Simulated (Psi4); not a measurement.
# C4H6F8O3Ru (SMILES [OH2]->[Ru]12(<-[OH2])(<-[OH2])(<-[C](F)(F)=[C]->1(F)F)<-[C](F)(F)=[C]->2(F)F): levels of theory compared

Wanted: a comparison of 6 runs (HF/STO-3G, HF/3-21G, HF/def2-SVP, RPBE-D4/STO-3G, M06-2X/3-21G, PBE/def2-SVP) of C4H6F8O3Ru. 

The calculation is run with Psi4 1.11.

1 further run of the same task is left out (set aside as unsound or not needed).

**1. The structure to begin with**

C4H6F8O3Ru: 22 atoms, total charge 0, spin state singlet. SMILES: `[OH2]->[Ru]12(<-[OH2])(<-[OH2])(<-[C](F)(F)=[C]->1(F)F)<-[C](F)(F)=[C]->2(F)F`. The shape comes from GFN2-xTB, which is rough for such elements, and wasn't checked as a minimum. This is one conformer, not always the lowest.

Some bond lengths: Ru1–O2 2.260 Å, Ru1–O5 2.215 Å, Ru1–O8 2.401 Å, Ru1–C11 2.003 Å, C11–F12 1.362 Å, C11–F13 1.342 Å, Ru1–C14 1.989 Å, C11–C14 1.436 Å, C14–F15 1.372 Å, C14–F16 1.368 Å, Ru1–C17 2.003 Å, C17–F18 1.342 Å, C17–F19 1.362 Å, Ru1–C20 1.989 Å, C17–C20 1.436 Å, C20–F21 1.368 Å. Some angles: O2–Ru1–O5 178.0°, O2–Ru1–O8 89.0°, O2–Ru1–C11 90.3°, O2–Ru1–C14 90.3°, O2–Ru1–C17 90.3°, O2–Ru1–C20 90.3°, O5–Ru1–O8 89.0°, O5–Ru1–C11 91.1°, O5–Ru1–C14 89.7°, O5–Ru1–C17 91.1°.

**2. A single-point energy at HF/STO-3G (run 1)**

calc.in reads:

```
memory 3300 MB

molecule system {
  Ru    -0.01496663     0.15183949    -0.06090587
  O      0.37584763    -3.68836745    -1.88696712
  H     -0.98836456    -4.80443970    -1.38828730
  H      1.93691259    -4.50695901    -1.38949672
  O     -0.40128334     3.97734437     1.59479657
  H     -1.98128336     4.79158956     1.16448703
  H      0.97267983     5.09630790     1.14250952
  O     -0.16529434     2.01497717    -4.19504082
  H     -1.55350605     1.20783735    -5.05433708
  H      1.36685780     1.49611507    -5.03194383
  C      2.87487815    -0.63502357     2.25289369
  F      3.37287767    -3.13926973     2.57686834
  F      3.05825717     0.57045163     4.47666670
  C      3.72262818     0.54176558    -0.04040234
  F      5.15800746    -0.87885493    -1.66732426
  F      4.76184527     2.90464133     0.10831910
  C     -2.72717715    -1.18650234     2.21390864
  F     -3.17175412    -0.04225428     4.43361874
  F     -2.73377230    -3.73997587     2.53461406
  C     -3.75707789    -0.19284655    -0.09172731
  F     -5.23754603     1.92315538     0.04350150
  F     -4.86876598    -1.86151251    -1.73577014
  units au
  symmetry c1
}

set puream true
set e_convergence 1e-09
set d_convergence 1e-08
set scf_type pk

e_tot, wfn = energy("scf/STO-3G", return_wfn=True)
oeprop(wfn, "QUADRUPOLE", "MULLIKEN_CHARGES", "MAYER_INDICES")
```

Command:

```bash
$ psi4 calc.in calc.out -n 1
```

calc.out:

```text
[...]
  Running in c1 symmetry.
[...]
  Nuclear repulsion = 2402.393717507451584
[...]
  Multiplicity = 1
[...]
  Nalpha       = 85
  Nbeta        = 85
[...]
    Number of basis functions: 108
[...]
   @RHF iter   1: -5554.06052335530512   -4.74812e+00   1.52919e-02 ADIIS/DIIS
[...]
   @RHF iter  18: -5556.62064999646918   -3.63798e-12   4.70715e-09 DIIS
[...]
    Orbital Energies [Eh]
    ---------------------
    Doubly Occupied:
       1A   -787.152059     2A   -112.802033     3A   -105.758403
       4A   -105.758223     5A   -105.755357     6A    -25.898146
       7A    -25.898086     8A    -25.896350     9A    -25.896232
      10A    -25.895375    11A    -25.895324    12A    -25.892874
      13A    -25.892760    14A    -20.555862    15A    -20.393117
      16A    -20.392970    17A    -20.392869    18A    -17.706347
      19A    -17.705292    20A    -17.695210    21A    -11.072478
      22A    -11.072186    23A    -11.055527    24A    -11.055255
      25A    -10.795333    26A    -10.794831    27A    -10.789796
      28A    -10.786321    29A    -10.770233    30A     -3.108091
      31A     -2.088958    32A     -2.071724    33A     -2.065704
      34A     -1.508516    35A     -1.506841    36A     -1.490696
[...]
  @RHF Final Energy: -5556.62064999646918
   => Energetics <=
    Nuclear Repulsion Energy =           2402.3937175074515835
    One-Electron Energy =              -12510.8677074084116612
    Two-Electron Energy =                4551.8533399044908947
    Total Energy =                      -5556.6206499964691830
[...]
 Multipole Moments:
 ------------------------------------------------------------------------------------
     Multipole            Electronic (a.u.)      Nuclear  (a.u.)        Total (a.u.)
 ------------------------------------------------------------------------------------
 L = 1.  Multiply by 2.5417464519 to convert [e a0] to [Debye]
 Dipole X            :          0.0822226           -0.1215146           -0.0392919
 Dipole Y            :         -1.1607889            1.7432252            0.5824363
 Dipole Z            :          3.8664712           -6.4434391           -2.5769679
 Magnitude           :                                                    2.6422603
 L = 2.  Multiply by 1.3450342976 to convert [e a0^2] to [Debye ang]
 Quadrupole XX       :      -1606.3262121         1526.6925584          -79.6336537
 Quadrupole XY       :        -80.7286248           78.3109937           -2.4176311
[...]
  Mulliken Charges: (a.u.)
   Center  Symbol    Alpha    Beta     Spin     Total
       1    RU    21.64377 21.64377  0.00000  0.71246
       2     O     4.16500  4.16500  0.00000 -0.33000
       3     H     0.36504  0.36504  0.00000  0.26993
       4     H     0.36511  0.36511  0.00000  0.26979
       5     O     4.15917  4.15917  0.00000 -0.31833
       6     H     0.36653  0.36653  0.00000  0.26695
       7     H     0.36670  0.36670  0.00000  0.26660
       8     O     4.16328  4.16328  0.00000 -0.32657
       9     H     0.37187  0.37187  0.00000  0.25625
      10     H     0.37189  0.37189  0.00000  0.25622
      11     C     2.96755  2.96755  0.00000  0.06489
[...]
```

Run time: 12 s. Hardware: 1 thread of Intel Xeon Platinum 8488C (Sapphire Rapids), shared host; peak memory 0.45 GiB.

**3. Energy and forces at HF/3-21G (run 2)**

c4h6f8o3ru.xyz reads:

```xyz
22
C4H6F8O3Ru
Ru    -0.007920     0.080350    -0.032230
O      0.198890    -1.951800    -0.998540
H     -0.523020    -2.542400    -0.734650
H      1.024970    -2.384980    -0.735290
O     -0.212350     2.104720     0.843930
H     -1.048450     2.535600     0.616220
H      0.514720     2.696850     0.604590
O     -0.087470     1.066280    -2.219920
H     -0.822080     0.639160    -2.674640
H      0.723310     0.791710    -2.662790
C      1.521320    -0.336040     1.192180
F      1.784850    -1.661230     1.363620
F      1.618360     0.301870     2.368950
C      1.969930     0.286690    -0.021380
F      2.729500    -0.465070    -0.882310
F      2.519860     1.537070     0.057320
C     -1.443160    -0.627870     1.171550
F     -1.678420    -0.022360     2.346170
F     -1.446650    -1.979110     1.341260
C     -1.988160    -0.102050    -0.048540
F     -2.771590     1.017690     0.023020
F     -2.576440    -0.985070    -0.918530
```

run.py reads:

```python
import psi4

psi4.set_memory('3300 MB')
psi4.set_num_threads(1)
psi4.set_output_file('run.log', False)

with open('c4h6f8o3ru.xyz') as f:
    atoms = ''.join(f.readlines()[2:])
geom = psi4.geometry('0 1\n' + atoms + 'symmetry c1')

psi4.set_options({
    'basis': '3-21G',
    'reference': 'rhf',
    'puream': True,
    'e_convergence': 1e-09,
    'd_convergence': 1e-08,
    'scf_type': 'direct',
})

result, w = psi4.gradient('hf', molecule=geom, return_wfn=True)
psi4.oeprop(w, 'DIPOLE', 'MAYER_INDICES', 'MULLIKEN_CHARGES', title='HF')
print('gradient / Eh bohr^-1')
print(result.np.round(6))
print(f'energy = {w.energy():.10f} Eh')
```

Command:

```bash
$ python run.py
```

run.log, cut to the lines that bear on the results:

```text
[...]
  Running in c1 symmetry.
[...]
  Nuclear repulsion = 2402.393715881558819
[...]
  Multiplicity = 1
[...]
  Nalpha       = 85
  Nbeta        = 85
[...]
    Number of basis functions: 183
[...]
   @DF-RHF iter   1: -5671.23164997055028    1.22753e+00   1.21350e-02 DIIS/ADIIS
[...]
   @RHF iter  32: -5589.20029611718383   -2.63753e-11   5.44845e-09 DIIS
[...]
  @RHF Final Energy: -5589.20029611718383
   => Energetics <=
    Nuclear Repulsion Energy =           2402.3937158815588191
    One-Electron Energy =              -12531.0138693387216335
    Two-Electron Energy =                4539.4198573399789893
    Total Energy =                      -5589.2002961171838251
[...]
  -Total Gradient:
     Atom            X                  Y                   Z
    ------   -----------------  -----------------  -----------------
       1        0.002407818316    -0.028250663412     0.056837217162
       2        0.000672881131    -0.005976369326    -0.012218703641
       3        0.004905932787    -0.004514146636     0.001048749749
       4       -0.003974766615    -0.005351601098     0.001027490160
       5       -0.000395814217     0.004585764935     0.015511338723
       6        0.004355955927     0.005231003951    -0.003584838051
       7       -0.005353922458     0.004186697504    -0.003606882261
       8       -0.000833688467     0.009055265716    -0.009575347697
       9        0.006855563670    -0.000710648712     0.000508370924
      10       -0.006562003309    -0.002042855436     0.000401360811
      11       -0.009410297651     0.000596035995     0.000506529319
      12       -0.004396810781     0.010414594588     0.003924887158
[...]
  Mulliken Charges: (a.u.)
   Center  Symbol    Alpha    Beta     Spin     Total
       1    RU    21.60405 21.60405  0.00000  0.79189
       2     O     4.35724  4.35724  0.00000 -0.71448
       3     H     0.27615  0.27615  0.00000  0.44770
       4     H     0.27622  0.27622  0.00000  0.44755
       5     O     4.35321  4.35321  0.00000 -0.70643
       6     H     0.27517  0.27517  0.00000  0.44966
       7     H     0.27516  0.27516  0.00000  0.44968
       8     O     4.34628  4.34628  0.00000 -0.69255
       9     H     0.28234  0.28234  0.00000  0.43532
      10     H     0.28239  0.28239  0.00000  0.43521
      11     C     2.76908  2.76908  0.00000  0.46185
[...]
```

Standard output:

```text
gradient / Eh bohr^-1
[[ 2.4080e-03 -2.8251e-02  5.6837e-02]
 [ 6.7300e-04 -5.9760e-03 -1.2219e-02]
 [ 4.9060e-03 -4.5140e-03  1.0490e-03]
 [-3.9750e-03 -5.3520e-03  1.0270e-03]
 [-3.9600e-04  4.5860e-03  1.5511e-02]
 [ 4.3560e-03  5.2310e-03 -3.5850e-03]
 [-5.3540e-03  4.1870e-03 -3.6070e-03]
 [-8.3400e-04  9.0550e-03 -9.5750e-03]
 [ 6.8560e-03 -7.1100e-04  5.0800e-04]
 [-6.5620e-03 -2.0430e-03  4.0100e-04]
 [-9.4100e-03  5.9600e-04  5.0700e-04]
 [-4.3970e-03  1.0415e-02  3.9250e-03]
 [-2.7910e-03 -8.4100e-03 -1.0298e-02]
 [-3.5134e-02  8.9310e-03 -2.1296e-02]
 [ 8.2000e-05  6.6310e-03  5.7360e-03]
 [ 1.7130e-03 -1.1049e-02 -2.0990e-03]
 [ 9.0560e-03  2.2610e-03  5.6300e-04]
 [ 4.5300e-03 -7.7040e-03 -1.0214e-02]
 [ 2.2090e-03  1.1195e-02  3.9870e-03]
 [ 3.2956e-02  1.5721e-02 -2.0691e-02]
 [ 4.8500e-04 -1.1227e-02 -2.2000e-03]
 [-1.3770e-03  6.4270e-03  5.7320e-03]]
energy = -5589.2002961172 Eh
```

Run time: 2.3 min. Hardware: 1 thread of Intel Xeon Platinum 8488C (Sapphire Rapids), shared host; peak memory 0.76 GiB.

Runs 3 to 5 aren't shown in full; the table further down has their settings and results.

**4. Energy and gradient at PBE/def2-SVP (density fitting, core potential) (run 6)**

run.py reads:

```python
import psi4

psi4.set_memory(3300000000)
psi4.set_num_threads(1)
psi4.set_output_file('psi4.out', False)

m = psi4.geometry("""
0 1
Ru    -0.007920     0.080350    -0.032230
O      0.198890    -1.951800    -0.998540
H     -0.523020    -2.542400    -0.734650
H      1.024970    -2.384980    -0.735290
O     -0.212350     2.104720     0.843930
H     -1.048450     2.535600     0.616220
H      0.514720     2.696850     0.604590
O     -0.087470     1.066280    -2.219920
H     -0.822080     0.639160    -2.674640
H      0.723310     0.791710    -2.662790
C      1.521320    -0.336040     1.192180
F      1.784850    -1.661230     1.363620
F      1.618360     0.301870     2.368950
C      1.969930     0.286690    -0.021380
F      2.729500    -0.465070    -0.882310
F      2.519860     1.537070     0.057320
C     -1.443160    -0.627870     1.171550
F     -1.678420    -0.022360     2.346170
F     -1.446650    -1.979110     1.341260
C     -1.988160    -0.102050    -0.048540
F     -2.771590     1.017690     0.023020
F     -2.576440    -0.985070    -0.918530
symmetry c1
no_reorient
no_com
""")

psi4.set_options({
    'basis': 'def2-SVP',
    'puream': True,
    'e_convergence': 1e-09,
    'd_convergence': 1e-08,
    'scf_type': 'df',
    'dft_radial_points': 99,
    'dft_spherical_points': 590,
})

energy_value, wavefunction = psi4.gradient("PBE", molecule=m, return_wfn=True)
psi4.oeprop(wavefunction, "QUADRUPOLE", "DIPOLE", "MULLIKEN_CHARGES", title="PBE")
print('gradient / Eh bohr^-1')
print(energy_value.np.round(6))
print(f'energy = {wavefunction.energy():.10f} Eh')
for k, v in sorted(psi4.core.scalar_variables().items()):
    print(f'{k:45s} {v:18.10f}')
```

Command:

```bash
$ python run.py
```

psi4.out, cut to the lines that bear on the results:

```text
[...]
    !!!  WARNING: ECP capability is in beta. Please check occupations closely.  !!!
[...]
  Running in c1 symmetry.
[...]
  Nuclear repulsion = 1669.213451318432590
[...]
  Multiplicity = 1
[...]
  Nalpha       = 71
  Nbeta        = 71
[...]
    Number of basis functions: 271
[...]
   @DF-RKS iter   1: -1271.65322153365173    1.14991e+00   7.36545e-03 ADIIS/DIIS
[...]
   @DF-RKS iter  17: -1273.30524815497256    2.72848e-12   3.33101e-09 DIIS
[...]
  @DF-RKS Final Energy: -1273.30524815497256
   => Energetics <=
    Nuclear Repulsion Energy =           1669.2134513184325897
    One-Electron Energy =               -5130.4513905465519201
    Two-Electron Energy =                2330.3632226547892969
    DFT Exchange-Correlation Energy =    -142.4305315816426685
    Empirical Dispersion Energy =           0.0000000000000000
    VV10 Nonlocal Energy =                  0.0000000000000000
    Total Energy =                      -1273.3052481549725599
[...]
  -Total Gradient:
     Atom            X                  Y                   Z
    ------   -----------------  -----------------  -----------------
       1        0.001004216138    -0.011974993210     0.027690437966
       2        0.002194260375    -0.020774914826     0.008786210658
       3        0.006484697567     0.003138026238    -0.007034877414
       4       -0.007074709404     0.001822604380    -0.007083128248
       5       -0.002034857923     0.018526238451    -0.004039081173
       6        0.007797017927    -0.002551696012     0.004444529522
       7       -0.006988819066    -0.004128022174     0.004422622126
       8        0.001275615041    -0.011775051084    -0.015839875957
       9        0.006254050828     0.007304781630     0.006794386230
      10       -0.007638880635     0.005927959131     0.006677556846
      11        0.011248330327     0.003444410030    -0.004697915013
      12       -0.006868579402     0.012562352764    -0.004114226656
[...]
```

On the terminal:

```text
gradient / Eh bohr^-1
[[ 0.001004 -0.011975  0.02769 ]
 [ 0.002194 -0.020775  0.008786]
 [ 0.006485  0.003138 -0.007035]
 [-0.007075  0.001823 -0.007083]
 [-0.002035  0.018526 -0.004039]
 [ 0.007797 -0.002552  0.004445]
 [-0.006989 -0.004128  0.004423]
 [ 0.001276 -0.011775 -0.01584 ]
 [ 0.006254  0.007305  0.006794]
 [-0.007639  0.005928  0.006678]
 [ 0.011248  0.003444 -0.004698]
 [-0.006869  0.012562 -0.004114]
 [-0.004354 -0.004439 -0.011737]
 [-0.016395  0.000158  0.000616]
 [-0.008791  0.005787  0.008265]
 [-0.006869 -0.013343 -0.000957]
 [-0.011641  0.001035 -0.00481 ]
 [ 0.005295 -0.003483 -0.011686]
 [ 0.004322  0.013757 -0.004016]
 [ 0.016037  0.003482  0.000896]
 [ 0.009365 -0.011805 -0.000897]
 [ 0.00738   0.007291  0.008326]]
energy = -1273.3052481550 Eh
CURRENT ENERGY                                  -1273.3052481550
CURRENT REFERENCE ENERGY                        -1273.3052481550
DD SOLVATION ENERGY                                 0.0000000000
DFT FUNCTIONAL TOTAL ENERGY                     -1273.3052481550
DFT TOTAL ENERGY                                -1273.3052481550
DFT VV10 ENERGY                                     0.0000000000
DFT XC ENERGY                                    -142.4305315816
GRID ELECTRONS ALPHA                               70.9999933071
GRID ELECTRONS BETA                                70.9999933071
GRID ELECTRONS TOTAL                              141.9999866142
NUCLEAR REPULSION ENERGY                         1669.2134513184
ONE-ELECTRON ENERGY                             -5130.4513905466
PCM POLARIZATION ENERGY                             0.0000000000
PE ENERGY                                           0.0000000000
SCF ITERATION ENERGY                            -1273.3052481550
SCF ITERATIONS                                     17.0000000000
SCF TOTAL ENERGY                                -1273.3052481550
TWO-ELECTRON ENERGY                              2330.3632226548
XC GRID RADIAL POINTS                              99.0000000000
XC GRID SPHERICAL POINTS                          590.0000000000
XC GRID TOTAL POINTS                          1182250.0000000000
```

Run time: 3.6 min. Hardware: 1 thread of Intel Xeon Platinum 8488C (Sapphire Rapids), shared host; peak memory 2.5 GiB.

**5. Overview of the runs**

| run | level | task | integrals | energy (Eh) | dipole moment (D) | HOMO energy (eV) | LUMO energy (eV) | wall time |
| --- | --- | --- | --- | --- | --- | --- | --- | --- |
| 1 | HF/STO-3G | energy | pk | -5556.620650 | 6.72 | -5.59 | 7.63 | 12 s |
| 2 | HF/3-21G | gradient | direct | -5589.200296 | 6.13 | -9.27 | 1.96 | 2.3 min |
| 3 | HF/def2-SVP (density fitting, core potential) | energy | df | -1268.103370 | 5.94 | -9.85 | 2.45 | 27 s |
| 4 | RPBE-D4/STO-3G (ddCOSMO cyclohexane) | energy | pk | -5563.248281 | 6.09 | – | – | 2.3 min |
| 5 | M06-2X/3-21G | energy | direct | -5596.670612 | 5.59 | -6.95 | -0.11 | 5.9 min |
| 6 | PBE/def2-SVP (density fitting, core potential) | gradient | df | -1273.305248 | 5.04 | -4.49 | -1.93 | 3.6 min |

**6. What came out**

| quantity | value |
| --- | --- |
| run 6: total energy | -1273.30525 Eh |
| run 6: dipole moment | 5.04 D |
| run 6: HOMO energy | -4.49 eV |
| run 6: LUMO energy | -1.93 eV |
| run 6: HOMO–LUMO gap | 2.56 eV |
| run 6: largest force on an atom | 1.552 eV/Å |

**Reading.** The dipole moment (its size) runs from 5.04 D (PBE/def2-SVP) to 6.72 D (HF/STO-3G). The two ends differ in method and basis and core potential. Over runs 1, 2, 3, 5, 6 the HOMO–LUMO gap runs from 2.56 eV (PBE/def2-SVP) to 13.22 eV (HF/STO-3G). Totals of different functionals can't be ranked against each other. Some runs of one species differ in core potentials or relativity; totals across that change don't compare. In runs 1, 4 the basis is minimal, so the values are rough. In runs 1, 2, 4, 5 relativity is left out where basis or elements ask for it. All runs together took 15 min, the longest 5.9 min.
